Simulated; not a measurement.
# AlCo3: one candidate structure

Where does AlCo3 go from the start given, A15 type (Pm-3n, No. 223)?

Program: an electronic-structure code. Level of theory: DFT r2SCAN, scalar-relativistic, plane waves, PAW. These are calculated values, not measurements.

## (1) Starting point

It takes space group Pm-3n (No. 223, cubic). The conventional cell has a = 4.528 Å, b = 4.528 Å, c = 4.528 Å, α = 90.00°, β = 90.00°, γ = 90.00°. Al (site symmetry m-3) is surrounded by 12 Co at 2.53 Å. Around Co (site symmetry -4m2) lie 2 Co at 2.26 Å and 4 Al at 2.53 Å.

Structure file:

```cif
data_structure
_symmetry_space_group_name_H-M 'P 1'
_symmetry_Int_Tables_number 1
_cell_length_a 4.5281
_cell_length_b 4.5281
_cell_length_c 4.5281
_cell_angle_alpha 90.000
_cell_angle_beta 90.000
_cell_angle_gamma 90.000
_cell_volume 92.84
loop_
_atom_site_label
_atom_site_type_symbol
_atom_site_fract_x
_atom_site_fract_y
_atom_site_fract_z
_atom_site_occupancy
Al1 Al 0.00000 0.00000 0.00000 1
Al2 Al 0.50000 0.50000 0.50000 1
Co1 Co 0.00000 0.50000 0.25000 1
Co2 Co 0.00000 0.50000 0.75000 1
Co3 Co 0.25000 0.00000 0.50000 1
Co4 Co 0.75000 0.00000 0.50000 1
Co5 Co 0.50000 0.75000 0.00000 1
Co6 Co 0.50000 0.25000 0.00000 1
```

## (2) Probe: one point at the start

The input, input.yaml:

```yaml
crystal:
  lattice:
    - [4.5281140727, 0.0, 0.0]
    - [0.0, 4.5281140727, 0.0]
    - [0.0, 0.0, 4.5281140727]
  atoms:
    - { symbol: Al, position: [0.0, 0.0, 0.0] }
    - { symbol: Al, position: [0.5, 0.5, 0.5] }
    - { symbol: Co, position: [0.0, 0.5, 0.25], spin: 3.0 }
    - { symbol: Co, position: [0.0, 0.5, 0.75], spin: 3.0 }
    - { symbol: Co, position: [0.25, 0.0, 0.5], spin: 3.0 }
    - { symbol: Co, position: [0.75, 0.0, 0.5], spin: 3.0 }
    - { symbol: Co, position: [0.5, 0.75, 0.0], spin: 3.0 }
    - { symbol: Co, position: [0.5, 0.25, 0.0], spin: 3.0 }
basis:
  ecutwfc: 500
kpoints:
  mp_grid: { grid: [4, 4, 4] }
hamiltonian:
  xc: r2scan
scf:
  occupations: { method: gaussian, width: 0.1 }
  lower_state_search: "off"
output:
  forces: true
  stress: true
  eigenvalues: true
  populations: true
magnetization:
  spin_polarized: true
```

Launch:

```
dft run input.yaml --threads 1 --pin off --max-ram 3072MiB --backend cpu --events-out ev --progress --plain --runs-dir out
```

Log:

```text
[... 53 lines left out ...]
SCF 1 converged in 17 iterations: F = -31870.873863 eV  dr2 = 4.47e-9
this state was not tested for a lower state beside it, because the mixer in use, unlike msr1, does not test its closes by its own steps (another_mixer; see scf.mixing.algorithm and scf.lower_state_search)
SCF converged after 17 iterations
Magnetization: 9.4994 μB (58.7497 up, 49.2503 down)
Absolute magnetization: 11.5220 μB (∫|ρ↑−ρ↓|, with the PAW one-centre terms)
Spin contamination: 0.4535 ħ² per cell (⟨S²⟩ above its minimum at these occupations)
Per-site moments (μB) at R_I (Å): [(-0.10272833158101054, 1.0441582466319081), (-0.1027283315810111, 1.0441582466319084), (1.7369185667129319, 0.9339235274943749), (1.7369185667129323, 0.9339235274943749), (1.7369185667129328, 0.9339235274943749), (1.7369185667129334, 0.9339235274943749), (1.7369185667129343, 0.9339235274943749), (1.7369185667129339, 0.9339235274943749)]
Free energy (F): -31870.873863 eV
Harris-Foulkes:  -31870.873863 eV  (|F-HF|=3.03e-8)
Internal energy: -31870.825679 eV  (E = F + TS)
E sigma→0 (E₀):  -31870.849771 eV
Entropy (-TS):   -0.048184 eV (-6.023 meV/atom)
Fermi energy:    16.052747 eV
--- Per-component energies (eV) ---
  E_band       = -1842.296731
  E_kinetic    = 2774.659046
  E_local      = -20152.316006  (includes V_loc(G=0)·N_el)
  E_nonlocal   = 2764.880926
  E_hartree    = 8591.417966
  E_xc         = -1020.379779
  E_vxc        = -1443.853898  (∫ρ·V_xc dr)
  E_paw        = -10094.565048  (= ΣΔE_a)
  E_vpaw       = -3059.686395  (= ΣTr[D̂ρ^β])
  E_aug_tail   = 0.000212  (compensation charges beyond the density's cutoff)
  E_vtau       = 91.173706  (kinetic-family band-sum trace: ∫τ·v_τ [+ j·A + Jᵃ·Aᵃ] dr)
  E_ewald      = -14732.631542
  E_core_change = -1.891453  (= ΣΔE_core)
  E_smearing   = -0.048184  (= −TS)
  E_closure    = 0.000000  (closes the sum)
  Σ components = -31870.873863   (vs F -31870.873863, Δ=0.00e0)
--- Forces (eV/Å), atoms counted from 1 ---
  atom   1  Al    -0.00000000     0.00000000     0.00000000
  atom   2  Al    -0.00000000     0.00000000     0.00000000
  atom   3  Co    -0.00000000     0.00000000     0.00000000
  atom   4  Co     0.00000000     0.00000000    -0.00000000
  atom   5  Co     0.00000000     0.00000000     0.00000000
  atom   6  Co     0.00000000    -0.00000000     0.00000000
  atom   7  Co    -0.00000000     0.00000000     0.00000000
  atom   8  Co     0.00000000    -0.00000000     0.00000000
  max |Σ_I F_I| component: 1.76e-17 eV/Å
--- Stress (GPa, compression-positive) ---
       -1.597309       0.000000       0.000000
        0.000000      -1.597309       0.000000
       -0.000000       0.000000      -1.597309
  P = ⅓ Tr σ = -1.5973 GPa (-15.973 kbar)
--- Band table (eV; the first three rows and the last of 20) ---
  k-point 0 ↑: bands = ["-84.3270", "-84.3152", "-84.3152", "-84.2628", "-84.2628", "-84.2628", "-46.4749", "-46.4749", "-46.4481", "-46.0882", "-46.0882", "-46.0882", "-46.0435", "-46.0435", "-46.0435", "-46.0210", "-46.0210", "-46.0210", "-46.0191", "-46.0191", "-46.0191", "-46.0004", "-46.0004", "-46.0004", "5.4261", "9.6793", "10.7588", "10.7588", "10.7588", "10.7747", "10.7747", "11.2315", "11.2315", "11.2315", "11.3495", "11.8419", "12.0201", "12.0201", "12.0201", "12.2049", "12.2049", "12.2049", "12.7836", "12.7836", "13.7287", "13.7287", "13.7301", "13.7301", "13.7301", "13.8370", "13.8370", "13.8370", "13.8518", "13.8518", "13.8518", "15.8261", "15.8261", "15.9742", "15.9742", "15.9742", "17.2048", "21.2815", "21.2815", "21.2815", "21.8841", "21.8841", "21.8841", "22.2730", "22.2730", "23.8588", "25.5864", "25.5864", "25.5864", "26.6572", "26.6572", "26.6572"]
  k-point 1 ↑: bands = ["-84.3239", "-84.3165", "-84.3089", "-84.2710", "-84.2628", "-84.2628", "-46.4727", "-46.4625", "-46.4020", "-46.1046", "-46.0861", "-46.0861", "-46.0783", "-46.0436", "-46.0436", "-46.0319", "-46.0288", "-46.0288", "-46.0164", "-46.0102", "-46.0102", "-46.0034", "-46.0034", "-46.0032", "5.9179", "9.0221", "10.3140", "10.6014", "10.8338", "10.8338", "11.2637", "11.2637", "11.3333", "11.4063", "11.5468", "11.6576", "11.7560", "11.7560", "11.9158", "12.1869", "12.5756", "12.5756", "12.8902", "12.9631", "13.5106", "13.5590", "13.6071", "13.6953", "13.6953", "13.8334", "13.8334", "13.9305", "13.9499", "13.9704", "13.9704", "14.3928", "15.8106", "15.8129", "15.8129", "16.5686", "19.0312", "19.3646", "19.3646", "19.7938", "21.0818", "22.3826", "23.3051", "23.3051", "23.3545", "25.5157", "25.7073", "25.7073", "25.8476", "27.3277", "27.3277", "27.5230"]
  k-point 2 ↑: bands = ["-84.3197", "-84.3197", "-84.2905", "-84.2905", "-84.2628", "-84.2628", "-46.4672", "-46.4672", "-46.2546", "-46.2546", "-46.0842", "-46.0842", "-46.0549", "-46.0549", "-46.0435", "-46.0435", "-46.0310", "-46.0310", "-46.0108", "-46.0108", "-46.0098", "-46.0098", "-46.0027", "-46.0027", "7.2959", "7.2959", "10.2200", "10.2200", "10.9649", "10.9649", "11.0994", "11.0994", "11.5211", "11.5211", "12.0791", "12.0791", "12.1182", "12.1182", "12.2904", "12.2904", "12.2978", "12.2978", "12.7297", "12.7297", "13.4008", "13.4008", "13.4891", "13.4891", "13.6829", "13.6829", "13.8230", "13.8230", "13.9850", "13.9850", "14.5431", "14.5431", "15.3280", "15.3280", "16.1341", "16.1341", "18.4577", "18.4577", "19.1192", "19.1192", "23.7228", "23.7228", "23.8442", "23.8442", "23.9660", "23.9660", "24.8222", "24.8222", "26.0017", "26.0017", "29.4421", "29.4421"]
  k-point 9 ↓: bands = ["-81.5235", "-81.5235", "-81.5235", "-81.5235", "-81.5235", "-81.5235", "-43.4162", "-43.4162", "-43.4162", "-43.4162", "-43.4162", "-43.4162", "-43.4159", "-43.4159", "-43.3589", "-43.3589", "-43.3589", "-43.3589", "-43.3589", "-43.3589", "-43.3490", "-43.3490", "-43.3490", "-43.3490", "9.2713", "9.2713", "10.7273", "10.7273", "10.7273", "10.7273", "10.7273", "10.7273", "13.7856", "13.7856", "13.7856", "13.7856", "13.7856", "13.7856", "14.1384", "14.1384", "14.1384", "14.1384", "14.1384", "14.1384", "14.8659", "14.8659", "14.8659", "14.8659", "16.0690", "16.0690", "16.0690", "16.0690", "16.0690", "16.0690", "17.0045", "17.0045", "17.0045", "17.0045", "17.0045", "17.0045", "17.4380", "17.4380", "26.6305", "26.6305", "26.6305", "26.6305", "26.6884", "26.6884", "26.6884", "26.6884", "26.6884", "26.6884", "28.9190", "28.9190", "29.3222", "29.3222"]
--- Löwdin populations: 8 sites ---
  site symbol       q [e]    m [muB]
     0     Al      3.8084    -0.2228
     1     Al      3.8084    -0.2228
     2     Co     16.5233     1.7238
     3     Co     16.5233     1.7238
     4     Co     16.5233     1.7238
     5     Co     16.5233     1.7238
     6     Co     16.5233     1.7238
     7     Co     16.5233     1.7238
  spilling = 0.011513 (of n_electrons = 108.000000)
```

Wall time 17 s (1 thread of Intel Xeon 6975P-C (Granite Rapids), shared host); peak memory 0.71 GiB.

Per atom:

```tsv
atom	moment in the atom's sphere (μB)	Löwdin electrons
Al1	-0.10	3.81
Al2	-0.10	3.81
Co3	1.74	16.52
Co4	1.74	16.52
Co5	1.74	16.52
Co6	1.74	16.52
Co7	1.74	16.52
Co8	1.74	16.52
```

The Löwdin counts miss 1.24 of the 108 electrons, which the atomic orbitals do not span, so they are no charges.

Read-out: pressure -1.6 GPa, largest force 0.00 eV/Å, gap on this mesh none (metal). The gap decides the next run's mesh: 8×8×8 points.

(Continued in part 2 of 2.)
